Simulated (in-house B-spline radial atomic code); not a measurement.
**Og⁵⁺: density, ELF and screening along the radius**

How do the shells of Og⁵⁺ show in real space, and how much do the settings move them?

Method: several methods, spin-polarised, as named in each step; spherical all-electron atom at the radial basis limit. Code: in-house B-spline radial atomic code version 1.

## 1. The atom as given

| Item | Value |
| --- | --- |
| element | oganesson (Z = 118) |
| charge | +5 |
| electrons | 113 |
| configuration | [Rn] 5f14 6d10 7s2 7p1 |
| nucleus | point (non-relativistic runs) or finite (X2C runs) |

Outer shells as boxes (Hund's rule):

[Rn] 5f14 6d10 7s2 7p1
```
[Rn] core
5f [↑↓][↑↓][↑↓][↑↓][↑↓][↑↓][↑↓]
6d [↑↓][↑↓][↑↓][↑↓][↑↓]
7s [↑↓]
7p [↑ ][  ][  ]
```

Where spins are not typed, each open shell is filled with up spins first.

The configuration is taken from the isoelectronic series, and need not be the lowest at this charge.

## 2. PBE, X2C, [Rn] 5f14 6d10 7s2 7p1

Settings of the run:

```ini
Z = 118
electrons = 113.0
configuration = [Rn] 5f14 6d10 7s2 7p1
hamiltonian = x2c
method = pbe,pbe
spin_polarised = True
nucleus = fermi
rms_radius = 6.1351936736526005
mass_number = 295
atomic_mass = 295.216178
speed_of_light = 137.035999084
```

Started as:

```sh
$ python run_scf.py task.json out
```

One command runs all members of the session, one after another, from task.json.

The program writes no log. Results of the run, from its result record (rounded, main fields):

```text
status: converged
scf [iteration, energy, orbital gradient]:
  - [1, -54303.9767708, 4.04]
  - [2, -54320.8685725, 0.425]
  - [3, -54324.1795224, 0.18]
  - [4, -54324.4245678, 0.0712]
  - [5, -54324.4469248, 0.0199]
  - [6, -54324.451012, 0.00228]
  - [7, -54324.4511061, 0.000595]
  - [8, -54324.451116, 1.76e-05]
  - [9, -54324.451116, 1.82e-06]
  - [10, -54324.451116, 1.34e-07]
energy [hartree]: {"total": -54324.451116, "kinetic": 82860.5314718, "nuclear": -155224.835105, "coulomb": 18845.1864639, "xc": -805.333946582}
orbitals [hartree, bohr; first row names the columns]:
  - ["name", "occ", "eps", "<r>", "<r^2>", "<1/r>", "r_max"]
  - ["1s up", 1.0, -8125.9792, 0.0077235, 9.3304e-05, 279.4, 0.0033366]
  - ["1s down", 1.0, -8125.9784, 0.0077235, 9.3304e-05, 279.4, 0.0033366]
  - ["2s up", 1.0, -1700.7512, 0.035727, 0.0015928, 71.446, 0.030382]
  - ["2s down", 1.0, -1700.7508, 0.035727, 0.0015928, 71.446, 0.030382]
  - ["2p up", 3.0, -1250.9853, 0.037362, 0.0017437, 35.754, 0.028178]
  - ["2p down", 3.0, -1250.9847, 0.037362, 0.0017437, 35.754, 0.028178]
  - ["3s up", 1.0, -463.73387, 0.096635, 0.010883, 23.241, 0.090167]
  - ["3s down", 1.0, -463.73339, 0.096635, 0.010883, 23.241, 0.090167]
  - ["3p up", 3.0, -344.47305, 0.10705, 0.013455, 14.065, 0.099284]
  - ["3p down", 3.0, -344.47256, 0.10705, 0.013455, 14.065, 0.099284]
  - ["3d up", 5.0, -270.06183, 0.10132, 0.011998, 11.831, 0.083688]
  - ["3d down", 5.0, -270.06141, 0.10132, 0.011998, 11.831, 0.083688]
  - ["4s up", 1.0, -137.96959, 0.20781, 0.049042, 9.3928, 0.20084]
  - ["4s down", 1.0, -137.96898, 0.20781, 0.049042, 9.3928, 0.20084]
  - ["4p up", 3.0, -99.291717, 0.23563, 0.063303, 6.3587, 0.22711]
  - ["4p down", 3.0, -99.291088, 0.23563, 0.063303, 6.3587, 0.22711]
  - ["4d up", 5.0, -71.574893, 0.24684, 0.070106, 5.4263, 0.23294]
  - ["4d down", 5.0, -71.574235, 0.24684, 0.070105, 5.4263, 0.23294]
  - ["5s up", 1.0, -39.543366, 0.4076, 0.18616, 4.2077, 0.39784]
  - ["5s down", 1.0, -39.542215, 0.4076, 0.18616, 4.2077, 0.39784]
  - ["5p up", 3.0, -26.403724, 0.47363, 0.25197, 3.041, 0.45846]
  - ["5p down", 3.0, -26.402686, 0.47363, 0.25197, 3.041, 0.45847]
  - ["4f up", 7.0, -48.658379, 0.23339, 0.062619, 5.002, 0.19517]
  - ["4f down", 7.0, -48.657754, 0.23339, 0.062618, 5.002, 0.19517]
  - ["5d up", 5.0, -16.220004, 0.53594, 0.32506, 2.5314, 0.50759]
  - ["5d down", 5.0, -16.218713, 0.53592, 0.32503, 2.5315, 0.50758]
  - ["6s up", 1.0, -9.9693216, 0.80509, 0.72118, 1.8775, 0.76997]
  - ["6s down", 1.0, -9.9664601, 0.80509, 0.72117, 1.8774, 0.76996]
  - ["6p up", 3.0, -6.1102925, 0.98923, 1.0911, 1.3658, 0.92695]
  - ["6p down", 3.0, -6.1071828, 0.98872, 1.0897, 1.3663, 0.92704]
  - ["5f up", 7.0, -7.5612139, 0.61208, 0.43178, 2.1132, 0.54675]
  - ["5f down", 7.0, -7.5594885, 0.61204, 0.43171, 2.1134, 0.54672]
  - ["6d up", 5.0, -3.1904625, 1.2802, 1.8431, 1.015, 1.1471]
  - ["6d down", 5.0, -3.1809752, 1.2755, 1.8288, 1.0186, 1.1459]
  - ["7s up", 1.0, -2.8116942, 1.7085, 3.2324, 0.79241, 1.5939]
  - ["7s down", 1.0, -2.7856845, 1.7022, 3.2101, 0.79714, 1.5873]
  - ["7p up", 1.0, -1.9067397, 2.1916, 5.318, 0.58313, 2.0353]
sum_r [bohr^k]: {"-1": 1452.479, "1": 53.23501, "2": 51.57589}
radius_at_0.001 [bohr]: 3.421
radius_enclosing_fraction [bohr]: {"0.5": 0.2967, "0.9": 1.135, "0.99": 2.196}
slater [hartree]:
  F0(7s up,7s up): 0.52592
  F0(7s up,7s down): 0.52687
  F0(7s up,7p up): 0.45294
  G1(7s up,7p up): 0.2427
  F0(7s down,7s down): 0.52784
  F0(7s down,7p up): 0.45343
  F0(7p up,7p up): 0.41009
  F2(7p up,7p up): 0.22942
```

It took 0.42 s on 1 thread, shared host.

radius_at_0.001 is where the density falls to 0.001 electrons per bohr³.

Fields along the radius, from the same record (one point in 2):

```csv
r (bohr),4πr²n (1/bohr),ELF,screened charge r·V (e),reduced gradient s,4πr²(n↑−n↓)
0.00262,232.3,0.9953,114.8,0.8338,0.0001666
0.00413,227.8,0.9684,113.3,0.8514,0.001178
0.00652,190.5,0.7394,111.1,0.8820,0.003779
0.0103,158.0,0.3099,108.0,0.6662,0.009052
0.0162,192.7,0.4757,103.7,0.3068,0.01508
0.0256,253.9,0.7605,97.54,0.3711,0.01145
0.0404,212.0,0.4736,89.55,0.4930,-0.002314
0.0638,220.0,0.4857,79.23,0.1864,0.01577
0.101,230.5,0.6235,66.64,0.3863,0.007064
0.159,181.1,0.4367,52.83,0.1687,0.02826
0.251,155.8,0.6160,38.74,0.4402,-0.0006766
0.395,86.02,0.4656,26.34,0.1928,0.07367
0.624,61.02,0.5222,15.85,0.4419,0.05334
0.985,27.84,0.5356,9.187,0.4352,0.04726
1.55,10.32,0.5283,5.930,0.7577,0.3631
2.45,1.473,0.2884,5.081,1.862,0.5501
3.87,0.04754,0.02836,5.001,7.890,0.03975
6.11,0.00008,0.00002,5.000,95.48,0.00008
```

## 3. Hartree-Fock, X2C, [Rn] 5f14 6d10 7s2 7p1

The settings differ from step 2 so:

```diff
@@ -4,3 +4,3 @@
 hamiltonian = x2c
-method = pbe,pbe
+method = hf
 spin_polarised = True
```

Results of the run:

```text
status: converged
scf [iteration, energy, orbital gradient]:
  - [1, -54281.6693824, 3.98]
  - [2, -54300.4524656, 0.342]
  - [3, -54302.0582663, 0.149]
  - [4, -54302.2267042, 0.0634]
  - [5, -54302.250989, 0.0132]
  - [6, -54302.2528244, 0.00188]
  - [7, -54302.2528724, 0.000696]
  - [8, -54302.2528845, 9.73e-05]
  - [9, -54302.2528846, 3.28e-06]
  - [10, -54302.2528846, 5.11e-07]
energy [hartree]: {"total": -54302.2528846, "kinetic": 82738.2795612, "nuclear": -155101.391316, "coulomb": 18843.6854883, "exact_exchange": -782.826617739}
orbitals [hartree, bohr; first row names the columns]:
  - ["name", "occ", "eps", "<r>"]
  - ["1s up", 1.0, -8179.3843, 0.0077178]
  - ["1s down", 1.0, -8179.3829, 0.0077178]
  - ["2s up", 1.0, -1720.3423, 0.035709]
  - ["2s down", 1.0, -1720.3418, 0.035709]
  - ["2p up", 3.0, -1266.0685, 0.03736]
  - ["2p down", 3.0, -1266.0669, 0.03736]
  - ["3s up", 1.0, -473.45399, 0.096589]
  - ["3s down", 1.0, -473.45263, 0.096589]
  - ["3p up", 3.0, -352.2933, 0.10699]
  - ["3p down", 3.0, -352.29144, 0.10699]
  - ["3d up", 5.0, -276.29708, 0.10138]
  - ["3d down", 5.0, -276.29652, 0.10138]
  - ["4s up", 1.0, -143.1043, 0.20788]
  - ["4s down", 1.0, -143.102, 0.20788]
  - ["4p up", 3.0, -103.54275, 0.23507]
  - ["4p down", 3.0, -103.54023, 0.23507]
  - ["4d up", 5.0, -74.801371, 0.2462]
  - ["4d down", 5.0, -74.800333, 0.2462]
  - ["5s up", 1.0, -41.894464, 0.40993]
  - ["5s down", 1.0, -41.890047, 0.40995]
  - ["5p up", 3.0, -28.453438, 0.47433]
  - ["5p down", 3.0, -28.449357, 0.47436]
  - ["4f up", 7.0, -50.937239, 0.23282]
  - ["4f down", 7.0, -50.936526, 0.23282]
  - ["5d up", 5.0, -17.701426, 0.53585]
  - ["5d down", 5.0, -17.699131, 0.53579]
  - ["6s up", 1.0, -10.918619, 0.81311]
  - ["6s down", 1.0, -10.906099, 0.81357]
  - ["6p up", 3.0, -6.8189931, 0.99572]
  - ["6p down", 3.0, -6.8098033, 0.9957]
  - ["5f up", 7.0, -8.289322, 0.61239]
  - ["5f down", 7.0, -8.2870716, 0.61236]
  - ["6d up", 5.0, -3.509086, 1.2757]
  - ["6d down", 5.0, -3.49757, 1.2683]
  - ["7s up", 1.0, -3.0380769, 1.7227]
  - ["7s down", 1.0, -2.9591096, 1.7037]
  - ["7p up", 1.0, -2.0556885, 2.2075]
sum_r [bohr^k]: {"-1": 1450.986, "1": 53.25978, "2": 51.6864}
```

Wall time 0.67 s (1 thread, shared host).

Fields along the radius, from the same record (one point in 4):

```csv
r (bohr),4πr²n (1/bohr),ELF,screened charge r·V (e),reduced gradient s,4πr²(n↑−n↓)
0.00262,232.2,0.9954,114.8,0.8327,-0.0003572
0.00653,190.5,0.7391,111.1,0.8822,0.003965
0.0163,193.6,0.4809,103.6,0.3045,0.01575
0.0406,211.2,0.4681,89.46,0.4924,-0.003977
0.101,230.6,0.6245,66.64,0.3869,0.007171
0.252,154.7,0.6134,38.63,0.4452,-0.002605
0.627,60.46,0.5180,15.77,0.4460,0.05328
1.56,10.07,0.5252,5.911,0.7728,0.3493
3.90,0.04675,0.03059,5.001,7.945,0.03965
```

(Continued in part 2 of 2.)
